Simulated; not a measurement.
# MgO, 64 atoms: a single-point run on a GPU

Wanted: the ground state of MgO in a cell of 64 atoms at the typed geometry; the run's time is noted too.

Program: development build. Level of theory: DFT, PBE, NC default, scalar-relativistic. These are calculated values, not measurements.

## (1) The system as given

It holds 32 Mg, 32 O; a = 8.420 Å, b = 8.420 Å, c = 8.420 Å, α = 90.00°, β = 90.00°, γ = 90.00°; 9.33 Å³ an atom; space group P1.

Cell or atoms stand a little off a more symmetric structure (Fm-3m at a tolerance of 0.3 Å), so results at this geometry aren't those of that ideal crystal.

## (2) Running it

input.yaml

```yaml
crystal:
  lattice:
    - [8.420000, 0.000000, 0.000000]
    - [0.000000, 8.420000, 0.000000]
    - [0.000000, 0.000000, 8.420000]
  atoms:
    - { symbol: Mg, position: [0.0045966, -0.0053721, 0.0037543] }
    - { symbol: Mg, position: [0.0014900, 0.2441876, 0.2467454] }
    - { symbol: Mg, position: [0.2483934, -0.0027249, 0.2556588] }
    - { symbol: Mg, position: [0.2557970, 0.2441659, -0.0054742] }
    - { symbol: O, position: [0.2519744, 0.0015232, 0.0001973] }
    - { symbol: O, position: [0.2549312, 0.2463616, 0.2553171] }
    - { symbol: O, position: [-0.0051190, 0.0034003, 0.2455047] }
    - { symbol: O, position: [-0.0021076, 0.2542807, -0.0045287] }
    - { symbol: Mg, position: [0.0030664, 0.0006990, 0.4950358] }
    - { symbol: Mg, position: [-0.0008333, 0.2473521, 0.7524376] }
    - { symbol: Mg, position: [0.2521283, -0.0023282, 0.7557560] }
    - { symbol: Mg, position: [0.2513125, 0.2492702, 0.4994724] }
    - { symbol: O, position: [0.2558418, -0.0022139, 0.4940663] }
    - { symbol: O, position: [0.2523513, 0.2490876, 0.7463817] }
    - { symbol: O, position: [-0.0005637, 0.0019793, 0.7447961] }
    - { symbol: O, position: [0.0007895, 0.2471962, 0.5011464] }
    - { symbol: Mg, position: [-0.0004882, 0.5029941, 0.0052066] }
    - { symbol: Mg, position: [-0.0028249, 0.7468805, 0.2546941] }
    - { symbol: Mg, position: [0.2486247, 0.5044064, 0.2443199] }
    - { symbol: Mg, position: [0.2466007, 0.7526894, 0.0041857] }
    - { symbol: O, position: [0.2491933, 0.5016435, -0.0021120] }
    - { symbol: O, position: [0.2476052, 0.7534112, 0.2510377] }
    - { symbol: O, position: [0.0040750, 0.4959762, 0.2470530] }
    - { symbol: O, position: [-0.0015856, 0.7454552, -0.0022504] }
    - { symbol: Mg, position: [0.0016689, 0.5025778, 0.4989749] }
    - { symbol: Mg, position: [-0.0040618, 0.7546680, 0.7529897] }
    - { symbol: Mg, position: [0.2524209, 0.5053751, 0.7524997] }
    - { symbol: Mg, position: [0.2546564, 0.7517240, 0.5034972] }
    - { symbol: O, position: [0.2532323, 0.4966217, 0.4987116] }
    - { symbol: O, position: [0.2451065, 0.7530762, 0.7548694] }
    - { symbol: O, position: [0.0003477, 0.4991041, 0.7456274] }
    - { symbol: O, position: [0.0022962, 0.7452735, 0.4940904] }
    - { symbol: Mg, position: [0.5017589, -0.0006459, 0.0039553] }
    - { symbol: Mg, position: [0.4968673, 0.2535935, 0.2450500] }
    - { symbol: Mg, position: [0.7494046, 0.0051763, 0.2461488] }
    - { symbol: Mg, position: [0.7511301, 0.2485351, -0.0017938] }
    - { symbol: O, position: [0.7451962, -0.0011975, -0.0057037] }
    - { symbol: O, position: [0.7518054, 0.2452343, 0.2476475] }
    - { symbol: O, position: [0.4965336, -0.0004038, 0.2489972] }
    - { symbol: O, position: [0.5039419, 0.2516625, 0.0019826] }
    - { symbol: Mg, position: [0.5033518, -0.0052949, 0.4978103] }
    - { symbol: Mg, position: [0.5024490, 0.2458734, 0.7556703] }
    - { symbol: Mg, position: [0.7516086, 0.0039352, 0.7531142] }
    - { symbol: Mg, position: [0.7457610, 0.2463818, 0.5038124] }
    - { symbol: O, position: [0.7477451, 0.0033662, 0.4964321] }
    - { symbol: O, position: [0.7488722, 0.2556698, 0.7464883] }
    - { symbol: O, position: [0.5027185, -0.0009888, 0.7450853] }
    - { symbol: O, position: [0.5005628, 0.2527995, 0.5012190] }
    - { symbol: Mg, position: [0.5041534, 0.4947313, 0.0046414] }
    - { symbol: Mg, position: [0.4960988, 0.7499828, 0.2553459] }
    - { symbol: Mg, position: [0.7457514, 0.4986005, 0.2475164] }
    - { symbol: Mg, position: [0.7542730, 0.7479031, -0.0021342] }
    - { symbol: O, position: [0.7541222, 0.4973164, -0.0029966] }
    - { symbol: O, position: [0.7494785, 0.7472488, 0.2550108] }
    - { symbol: O, position: [0.4971728, 0.5028992, 0.2453785] }
    - { symbol: O, position: [0.4966906, 0.7482285, 0.0009914] }
    - { symbol: Mg, position: [0.4982614, 0.5013415, 0.5005534] }
    - { symbol: Mg, position: [0.4978500, 0.7492458, 0.7471591] }
    - { symbol: Mg, position: [0.7487475, 0.5043361, 0.7450415] }
    - { symbol: Mg, position: [0.7531257, 0.7558072, 0.4989408] }
    - { symbol: O, position: [0.7459267, 0.5013977, 0.5015586] }
    - { symbol: O, position: [0.7552185, 0.7529913, 0.7524492] }
    - { symbol: O, position: [0.5031902, 0.5015233, 0.7442912] }
    - { symbol: O, position: [0.5031611, 0.7541979, 0.4975844] }
kpoints:
  mp_grid: { grid: [2, 2, 2] }
hamiltonian:
  xc: pbe
  pseudopotentials: { kind: nc }
scf:
  occupations: { method: fixed }
  algorithm: direct_min
```

The run is started by

```
$ dft run input.yaml --threads 11 --devices=0, --events-out ev
```

Output is read from the event file ev (JSON lines; wall_s counts from the launch). Shown abridged and rounded, without the events on hardware, phases and memory, routine notices, empty fields, tables of k points and occupations, and bookkeeping fields. Long arrays show their count and first entries.

ev:

```text
{"event":"step_started","wall_s":0.007,"data":{"kind":"scf"}}
{"event":"scf_started","wall_s":0.462,"data":{"index":0,"role":"production"}}
{"event":"setup","wall_s":0.562,"data":{"n_atoms":64,"n_el":512.0,"n_k":8,"n_k_mesh":8,"folded_by_time_reversal":false,"n_antiunitary_ops":0,"initial_density":"atomic_superposition","n_pw_gamma":59085,"n_alloc":8,"k_batch":1,"species":[{"symbol":"Mg","nonlocal_form":{"tabulated_projectors":{"radial_projectors":[{"l":0,"count":2},{"l":1,"count":2}]}}},{"symbol":"O","nonlocal_form":{"tabulated_projectors":{"radial_projectors":[{"l":0,"count":2},{"l":1,"count":2},{"l":2,"count":1}]}}}],"projector_cells":{"n_cells":8,"n_pools":2,"resident_cells":8,"residency":"resident"},"max_iter":100,"dr2_threshold_ev":1e-07,"energy_gate_ev":0.0001,"density_gate_e_per_ang3":0.0001,"memory":{"phase":"scf loop","residency_gib":11.258117,"carriers":[{"label":"plane-wave basis","size_gib":0.06267,"class":"derived"},{"label":"ion tables","size_gib":0.05251,"class":"derived"},{"label":"hartree kernel","size_gib":0.007451,"class":"derived"},{"label":"fft grid","size_gib":0.02255,"class":"scratch"},{"label":"unmodelled-tail allowance","size_gib":0.851562,"class":"scratch"},{"label":"GPU driver and libraries","size_gib":0.769531,"class":"scratch"},{"label":"wavefunctions","size_gib":2.257237,"class":"state"},{"label":"free-energy minimisation","size_gib":1.963806,"class":"state"},{"label":"density","size_gib":0.007451,"class":"state"},{"label":"iteration grids","size_gib":0.13411,"class":"scratch"},{"label":"effective potential","size_gib":0.02235,"class":"derived"},{"label":"density mixer","size_gib":0.01255,"class":"state"},{"label":"davidson cushions","size_gib":0.451447,"class":"scratch"},{"label":"orbital passes of the energy","size_gib":0.05127,"class":"scratch"},{"label":"kept projection panels","size_gib":0.02563,"class":"scratch"},{"label":"projector tables","size_gib":0.0002683,"class":"derived","omitted_gib":4.743073},{"label":"eigensolver slots","size_gib":4.565722,"class":"scratch"}],"device":{"free_gib":274.842712,"need_gib":23.057533,"need_held_gib":0.0,"by_device":[{"device":0,"free_gib":274.842712,"need_gib":23.057533,"need_held_gib":0.0},{"device":1,"free_gib":274.907166,"need_gib":22.451066,"need_held_gib":0.0}]}},"space_group_ita":1,"space_group_hm":"P1","space_group_distance_tolerance_ang":8.42e-05,"real_solve":{"used":true},"initial_wavefunctions":{"kind":"atomic_orbitals"},"n_pw_range":[59085,59208],"ecut_ev":1240.0,"ecutrho_ev":4960.0,"fft_dense":[100,100,100],"fft_smooth":[100,100,100],"local_operator_transforms":{"kind":"sphere_pruned","fft_box":[100,100,100]},"band_sum_transforms":{"kind":"sphere_pruned","fft_box":[100,100,100]},"n_sym_ops":1,"cell_volume_ang3":596.947688,"n_bands":320,"nominal_top_band":256,"xc_resolved":{"exchange":{"semilocal":{"kernel":"pbe","kappa":0.804,"mu":0.219515}},"correlation":{"semilocal":{"kernel":"pbe","beta":0.06672}}},"fragment_seeding":{"outcome":"no_unlike_fragments","request":"auto"},"long_waves":{"cloud_width_ang":2.07,"transfer_rms_potential_ev":0.07516}}}
{"event":"scf_iter","wall_s":4.731,"data":{"iter":1,"output_side_evaluated":false,"harris_foulkes_ev":-66676.468734,"e_count_term_ev":0.0,"delta":0.0933,"dr2_ev":23.289271,"dr2_onsite_gated":false,"dr2_pauli_tau_gated":false,"ethr_ev":0.004522,"mixer_reset":false,"diag":{"n_sweeps_mean":4.125,"n_hpsi":14772,"n_hpsi_hi":14772,"max_res_ev":0.312311,"ethr_eff_ev":0.004522,"notcnv":0,"deferred":0,"dependent":0,"truncated":0,"double_width_solves":0,"n_k_pools":2,"n_density_pools":2,"spin_down_copied":false},"minimisation":{"n_hpsi":8192},"discarded_pass":{"ethr_ev":0.1,"density_residual_energy_ev":23.152829}}}
{"event":"scf_iter","wall_s":7.976,"data":{"iter":2,"output_side_evaluated":false,"harris_foulkes_ev":-66669.028709,"e_count_term_ev":0.0,"abs_delta_harris_foulkes_plus_count_term_ev":7.440025,"delta":0.04647,"dr2_ev":3.273557,"dr2_onsite_gated":false,"dr2_pauli_tau_gated":false,"band_drift_ev":4.273125,"ethr_ev":0.004522,"mixer_reset":false,"diag":{"n_sweeps_mean":3.0,"n_hpsi":7178,"n_hpsi_hi":7178,"max_res_ev":0.195531,"ethr_eff_ev":0.004522,"notcnv":0,"deferred":0,"dependent":0,"truncated":0,"double_width_solves":0,"n_k_pools":2,"n_density_pools":2,"spin_down_copied":false},"minimisation":{"n_hpsi":6144}}}
{"event":"scf_iter","wall_s":13.981,"data":{"iter":3,"output_side_evaluated":false,"harris_foulkes_ev":-66667.339087,"e_count_term_ev":0.0,"abs_delta_harris_foulkes_plus_count_term_ev":1.689622,"delta":0.004123,"dr2_ev":0.06864,"dr2_onsite_gated":false,"dr2_pauli_tau_gated":false,"band_drift_ev":1.182443,"ethr_ev":1.267e-05,"mixer_reset":false,"diag":{"n_sweeps_mean":3.0,"n_hpsi":11777,"n_hpsi_hi":11777,"max_res_ev":0.01411,"ethr_eff_ev":1.267e-05,"notcnv":0,"deferred":0,"dependent":0,"truncated":0,"double_width_solves":0,"n_k_pools":2,"n_density_pools":2,"spin_down_copied":false},"minimisation":{"n_hpsi":10240},"discarded_pass":{"ethr_ev":0.0006394,"density_residual_energy_ev":0.06485}}}
{"event":"scf_iter","wall_s":19.228,"data":{"iter":4,"output_side_evaluated":false,"harris_foulkes_ev":-66667.320829,"e_count_term_ev":0.0,"abs_delta_harris_foulkes_plus_count_term_ev":0.01826,"delta":0.0007804,"dr2_ev":0.002257,"dr2_onsite_gated":false,"dr2_pauli_tau_gated":false,"band_drift_ev":0.06826,"ethr_ev":1.267e-05,"mixer_reset":false,"diag":{"n_sweeps_mean":3.0,"n_hpsi":5974,"n_hpsi_hi":5974,"max_res_ev":0.009955,"ethr_eff_ev":1.267e-05,"notcnv":0,"deferred":0,"dependent":0,"truncated":0,"double_width_solves":0,"n_k_pools":2,"n_density_pools":2,"spin_down_copied":false},"minimisation":{"n_hpsi":10240}}}
{"event":"scf_iter","wall_s":24.422,"data":{"iter":5,"output_side_evaluated":false,"harris_foulkes_ev":-66667.320233,"e_count_term_ev":0.0,"abs_delta_harris_foulkes_plus_count_term_ev":0.0005951,"delta":0.0001532,"dr2_ev":9.945e-05,"dr2_onsite_gated":false,"dr2_pauli_tau_gated":false,"band_drift_ev":0.01595,"ethr_ev":4.408e-07,"mixer_reset":false,"diag":{"n_sweeps_mean":3.375,"n_hpsi":6343,"n_hpsi_hi":6343,"max_res_ev":0.002592,"ethr_eff_ev":4.408e-07,"notcnv":0,"deferred":0,"dependent":0,"truncated":0,"double_width_solves":0,"n_k_pools":2,"n_density_pools":2,"spin_down_copied":false},"minimisation":{"n_hpsi":10240}}}
{"event":"scf_iter","wall_s":29.031,"data":{"iter":6,"output_side_evaluated":false,"harris_foulkes_ev":-66667.320209,"e_count_term_ev":0.0,"abs_delta_harris_foulkes_plus_count_term_ev":2.434e-05,"delta":2.294e-05,"dr2_ev":4.433e-06,"dr2_onsite_gated":false,"dr2_pauli_tau_gated":false,"band_drift_ev":0.004637,"ethr_ev":1.942e-08,"mixer_reset":false,"diag":{"n_sweeps_mean":3.875,"n_hpsi":6569,"n_hpsi_hi":6569,"max_res_ev":0.0005958,"ethr_eff_ev":1.942e-08,"notcnv":0,"deferred":0,"dependent":0,"truncated":0,"double_width_solves":0,"n_k_pools":2,"n_density_pools":2,"spin_down_copied":false},"minimisation":{"n_hpsi":10240}}}
{"event":"scf_iter","wall_s":34.635,"data":{"iter":7,"output_side_evaluated":false,"harris_foulkes_ev":-66667.320208,"e_count_term_ev":0.0,"abs_delta_harris_foulkes_plus_count_term_ev":1.393e-06,"delta":8.392e-06,"dr2_ev":4.848e-07,"dr2_onsite_gated":false,"dr2_pauli_tau_gated":false,"band_drift_ev":0.001738,"ethr_ev":8.658e-10,"mixer_reset":false,"diag":{"n_sweeps_mean":4.0,"n_hpsi":6963,"n_hpsi_hi":6963,"max_res_ev":0.0001114,"ethr_eff_ev":8.658e-10,"notcnv":0,"deferred":0,"dependent":0,"truncated":0,"double_width_solves":0,"n_k_pools":2,"n_density_pools":2,"spin_down_copied":false},"minimisation":{"n_hpsi":10240}}}
{"event":"scf_iter","wall_s":35.452,"data":{"iter":8,"free_energy_ev":-66667.320208,"output_side_evaluated":true,"harris_foulkes_ev":-66667.320208,"e_count_term_ev":0.0,"abs_delta_harris_foulkes_plus_count_term_ev":1.424e-07,"delta":1.487e-06,"dr2_ev":1.804e-08,"dr2_onsite_gated":false,"dr2_pauli_tau_gated":false,"band_drift_ev":0.0003128,"ethr_ev":9.468e-11,"mixer_reset":false,"diag":{"n_sweeps_mean":3.0,"n_hpsi":6281,"n_hpsi_hi":6281,"max_res_ev":3.289e-05,"ethr_eff_ev":9.468e-11,"notcnv":0,"deferred":0,"dependent":0,"truncated":0,"double_width_solves":0,"n_k_pools":2,"n_density_pools":2,"spin_down_copied":false}}}
{"event":"scf_done","wall_s":35.453,"data":{"n_iterations":8,"n_hpsi":131393,"n_hpsi_bands":0,"free_energy_ev":-66667.320208,"lagrangian_ev":-66667.320208,"components":{"e_band":-9416.354482,"e_kinetic":39978.80662,"e_local":-53380.509774,"e_nonlocal":-19080.418935,"e_hartree":18177.197336,"e_xc":-11116.217729,"e_vxc":-13288.627879,"e_exx":0.0,"e_hubbard":0.0,"e_vhub":0.0,"e_paw":0.0,"e_vpaw":0.0,"e_vtau":0.0,"e_constraint_dc":0.0,"e_ewald":-41246.177725,"e_disp":0.0,"e_smearing":0.0,"e_veff_alias":-2.328e-10,"e_penalty":0.0},"n_electrons":512.0,"fermi_energy_ev":8.124557,"magnetization_mub":0.0,"absolute_magnetization_mub":0.0,"missing_band_search":"by_band_table","post_processed":false,"stopped_at_budget":false,"ns_held":false,"mixing_algorithm":"MSR1","dielectric_reading":{"why":"direct_minimisation"}}}
{"event":"nscf","wall_s":35.486,"data":{"n_k":8,"n_bands":320,"n_guard_bands":0,"n_alloc":8,"k_batch":1,"real_solve":{"used":true}}}
{"event":"finished","wall_s":37.546,"data":{"n_pw":59085,"n_kpoints":8,"n_symmetry_ops":1,"n_electrons":512.0,"fermi_energy_ev":8.124557,"magnetization_mub":0.0,"absolute_magnetization_mub":0.0,"missing_band_search":"by_band_table","n_iterations":8,"n_hpsi":141060,"n_hpsi_bands":9667,"eigensolver":"davidson","preconditioner":"Resta","mixing_algorithm":"MSR1","dielectric_reading":{"why":"direct_minimisation"},"following":{"outcome":"not_followed","why":"close_not_read"},"diagonalisation_after_scf":{"follows":"scf","state":"no_fault_found","n_hpsi":9667,"n_levels_added":0,"n_k_points_not_settled":0},"reached_outside_group":false,"stability_unexamined":"direct_minimisation","closed_by":"deck_thresholds","converged":true,"ns_held":false,"final_delta":1.487e-06,"harris_foulkes_ev":-66667.320208,"free_energy_ev":-66667.320208,"internal_energy_ev":-66667.320208,"lagrangian_ev":-66667.320208,"energy_sigma0_ev":-66667.320208,"lagrangian_sigma0_ev":-66667.320208,"components":{"e_band":-9416.354482,"e_kinetic":39978.80662,"e_local":-53380.509774,"e_nonlocal":-19080.418935,"e_hartree":18177.197336,"e_xc":-11116.217729,"e_vxc":-13288.627879,"e_exx":0.0,"e_hubbard":0.0,"e_vhub":0.0,"e_paw":0.0,"e_vpaw":0.0,"e_vtau":0.0,"e_constraint_dc":0.0,"e_ewald":-41246.177725,"e_disp":0.0,"e_smearing":0.0,"e_veff_alias":-2.328e-10,"e_penalty":0.0},"entropy_ts_ev":0.0,"band_edges_ev":[8.124557,12.794352],"nspin":1,"eigenvalues_ev":[{"n":320,"first":[-64.704044,-64.522281,-64.456736]},{"n":320,"first":[-64.704044,-64.522281,-64.456736]},{"n":320,"first":[-64.704044,-64.522281,-64.456736]},{"n":320,"first":[-64.704044,-64.522281,-64.456736]},{"n":320,"first":[-64.704044,-64.522281,-64.456736]},{"n":320,"first":[-64.704044,-64.522281,-64.456736]},{"n":320,"first":[-64.704044,-64.522281,-64.456736]},{"n":320,"first":[-64.704044,-64.522281,-64.456736]}],"loop_guard_bands":30,"loop_fermi_energy_ev":8.124557,"memory":{"peak_rss_gib":4.928833},"lower_state_search":"light"}}
{"event":"device_alloc_peak","wall_s":37.610,"data":{"alloc_peak_gib":[20.067435,19.687786]}}
{"event":"step_finished","wall_s":37.610,"data":{"kind":"scf"}}
```

It took 40 s on 2 × NVIDIA GB300 Max-Q with 11 threads of Arm Neoverse V2 (Grace), host not shared; peak host memory 4.9 GiB. Peak allocation on the GPUs: 20, 20 GiB.

## (3) Derived from the events

Residual in the first SCF:

(pass, log10 dr2): (1, 1.4), (2, 0.5), (3, -1.2), (4, -2.6), (5, -4.0), (6, -5.4), (7, -6.3), (8, -7.7)

Where the time went, from the events:

| stage | seconds | share (%) |
| --- | --- | --- |
| start-up | 0.46 | 1 |
| first SCF | 35 | 93 |
| all after it | 2.2 | 6 |

## (4) Outcome

| quantity | value |
| --- | --- |
| time per pass of the first SCF | 4.4 s |
| free energy | -66667.3202 eV (-1041.6769 eV/atom) |
| electrons solved for | 512 |
| SCF passes in all | 8 |
| gap on the k mesh | 4.67 eV |
| wall time | 40 s (2 × NVIDIA GB300 Max-Q with 11 threads of Arm Neoverse V2 (Grace), host not shared) |

**Reading.** Of the time up to the last event, 93 % went to the first SCF.
